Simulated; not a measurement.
# TlCl: the cost of one run

Computed with an electronic-structure code (DFT PBE, scalar-relativistic, plane waves, PAW, unless a step's input says otherwise).

## Step 1: The system as given

Symmetry: Fm-3m, No. 225, cubic system. Conventional cell: a = 6.439 Å, b = 6.439 Å, c = 6.439 Å, α = 90.00°, β = 90.00°, γ = 90.00°. Tl (site symmetry m-3m) is surrounded by 6 Cl at 3.22 Å. Cl (site symmetry m-3m) is surrounded by 6 Tl at 3.22 Å.

Structure file:

```
Tl Cl
1.0
     0.00000    3.21955    3.21955
     3.21955    0.00000    3.21955
     3.21955    3.21955    0.00000
Tl Cl
1 1
Direct
  0.00000 0.00000 0.00000
  0.50000 0.50000 0.50000
```

The structure comes from the Materials Project (structure only).

## Step 2: A distortion that keeps the symmetry

Against the listed cell: strain xx, yy, zz, yz, xz, xy = -2.2, -2.2, -2.2, +0.0, +0.0, +0.0 %.

input.yaml reads:

```yaml
crystal:
  lattice:
    - [0.0, 3.1480767374, 3.1480767374]
    - [3.1480767374, 0.0, 3.1480767374]
    - [3.1480767374, 3.1480767374, 0.0]
  atoms:
    - { symbol: Tl, position: [0.0, 0.0, 0.0] }
    - { symbol: Cl, position: [0.5, 0.5, 0.5] }
basis:
  ecutwfc: 420
kpoints:
  mp_grid: { grid: [8, 8, 8] }
hamiltonian:
  xc: pbe
scf:
  occupations: { method: gaussian, width: 0.02 }
output:
  forces: true
  stress: true
  eigenvalues: true
```

Q: Estimate wall time and peak memory on 1 thread of an x86-64 CPU, shared host.

About 1.2 s, with a peak of 0.37 GiB.
